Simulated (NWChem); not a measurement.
Molecule: C$_{2}$H$_{5}$BCl$_{2}$; SMILES CCB(Cl)Cl

```xyz
10

B     -0.0922     0.1878     0.0026
Cl     1.5961    -0.2905     0.0011
Cl    -0.4474     1.9098    -0.0031
C     -1.2578    -0.8531     0.0120
C     -0.8919    -2.3308    -0.0099
H     -1.9139    -0.5910    -0.8399
H     -1.8775    -0.6092     0.8964
H     -0.2752    -2.6058     0.8591
H     -0.3128    -2.5888    -0.9095
H     -1.7893    -2.9674     0.0028
```
Atoms are numbered in this order, from 1.

Computed with NWChem. Pople sets run with spherical d functions. Coordinates come from a PBE0/def2-SVP optimisation. Level M06-2X/6-31G*: energy and gradient on several grids; changes count from the extra-fine grid, which is no exact limit either.

```csv
grid,size of the energy change (μHa),largest change of a gradient component (μHa/bohr),"time, medium = 1 (rough)"
xcoarse,10000,2000,about 1
coarse,100,300,about 1
medium,80,200,about 1
fine,< 10,50,about 1
xfine,< 10,< 30,2
```
